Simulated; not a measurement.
# Li2GeN: one candidate of a structure search, part 3 of 3

Where does this trial cell of Li2GeN go when cell and atoms are let free?

DFT PBE, scalar-relativistic, plane waves, PAW. The steps go on from the part before.

### 4 Final relaxation

The end of the coarse run is made exact in the group found at a tolerance of 0.06 Å and reduced to its primitive cell.

Contents of input.yaml:

```yaml
crystal:
  lattice:
    - [4.1983598571, 0.0, 0.0]
    - [-2.0991799286, 3.6358862905, 0.0]
    - [0.0, 0.0, 3.971289106]
  atoms:
    - { symbol: Li, position: [0.3333333333, 0.6666666667, 0.0] }
    - { symbol: Li, position: [0.0, 0.0, 0.5] }
    - { symbol: Ge, position: [0.6666666667, 0.3333333333, 0.5] }
    - { symbol: "N", position: [0.6666666667, 0.3333333333, 0.0] }
basis:
  ecutwfc: 420
kpoints:
  mp_grid: { grid: [12, 12, 12] }
hamiltonian:
  xc: pbe
scf:
  occupations: { method: gaussian, width: 0.1 }
output:
  forces: true
  stress: true
  eigenvalues: true
relax:
  adjacent_minimum: "off"
  f_tol: 0.01
  max_steps: 80
  cell: { stress_tol: 0.05 }
```

On the command line:

```bash
$ dft run input.yaml --threads 1 --pin off --max-ram 2560MiB --backend cpu --events-out ev --progress --plain --runs-dir out
```

Standard output, shortened:

```text
Warning: RAYON_NUM_THREADS=1 ignored (pool sized by the plan → 1); use --threads N
[...]
Pseudopotentials: kind: paw
Pseudopotential: Li, paw, valence charge 3, recommended cutoff 420 eV (normal), Li.paw
Pseudopotential: Ge, paw, valence charge 14, recommended cutoff 420 eV (normal), Ge.paw
Pseudopotential: N, paw, valence charge 5, recommended cutoff 420 eV (normal), N.paw
Functional definition: PBE
[...]
Crystal: 4 atoms, lattice volume = 60.621 Å³
[...]
  cell:  # Å, volume = 61.2262 Å³
    - [4.2238698019446375, 2.9043083032938245e-11, 0.0]
    - [-2.1119349009974706, 3.65797855074748, 0.0]
    - [0.0, 0.0, 3.962646371528468]
  atoms:
    - { symbol: Li, position: [0.3333333333333333, 0.6666666666666669, 0.0] }
    - { symbol: Li, position: [-3.238150488543893e-17, -1.8503717076008887e-17, 0.5000000000000001] }
    - { symbol: Ge, position: [0.6666666666666667, 0.3333333333333333, 0.5000000000000001] }
    - { symbol: N, position: [0.6666666666666667, 0.3333333333333333, 0.0] }
```

Wall time 1.9 min (1 thread of Intel Xeon at 2.50GHz (Skylake/Cascade Lake), shared host); peak memory 0.49 GiB.

Relaxation path:

| step | E - E(step 1) (eV/cell) | largest force component (eV/Å) | pressure (GPa) | volume (Å³) |
| --- | --- | --- | --- | --- |
| 1 | 0.0000 | 0.0000 | 0.24 | 60.62 |
| 2 | -0.0008 | 0.0000 | 0.03 | 61.05 |
| 3 | -0.0009 | 0.0000 | -0.01 | 61.23 |
| 4 | -0.0015 | 0.0000 | 0.01 | 61.23 |

Step 1 is the start. Step 4 repeats the geometry before it on a plane-wave basis chosen anew for that cell, so its energy need not be comparable with the rows above.

|  | before | after | change |
| --- | --- | --- | --- |
| a (Å) | 4.198 | 4.224 | +0.6 % |
| b (Å) | 4.198 | 4.224 | +0.6 % |
| c (Å) | 3.971 | 3.963 | -0.2 % |
| volume (Å³/atom) | 15.16 | 15.31 | +1.0 % |
| shortest distance (Å) | 1.986 | 1.981 | -0.2 % |
| space group (0.01 Å) | P-6m2 | P-6m2 | same |

The run keeps the 12 symmetry operations of the start, so it could not have lowered the symmetry.

### 5 Outcome

The summary covers parts 1 to 3. Changes of volume or cell count from the first structure of part 1.

| quantity | value |
| --- | --- |
| symmetry at the end (tolerance 0.05 Å) | space group P-6m2 (No. 187) |
| conventional cell | a = 4.224 Å, b = 4.224 Å, c = 3.963 Å, α = 90.00°, β = 90.00°, γ = 120.00° |
| volume | 15.31 Å³/atom |
| energy over the elements (uncorrected; H, N, O, F and Cl as molecules) | +0.23 eV/atom |
| gap on the mesh | none (metal) |

The space group P-6m2 (No. 187) is kept, and the volume per atom grows by 17.7 % from the first guess. The formation energy is positive, so the separate elements lie lower. No finished test with a distortion of lower symmetry is shown, so the end may be a saddle point. The final runs have no spin polarisation, so no magnetic state was tried and one may lie lower.
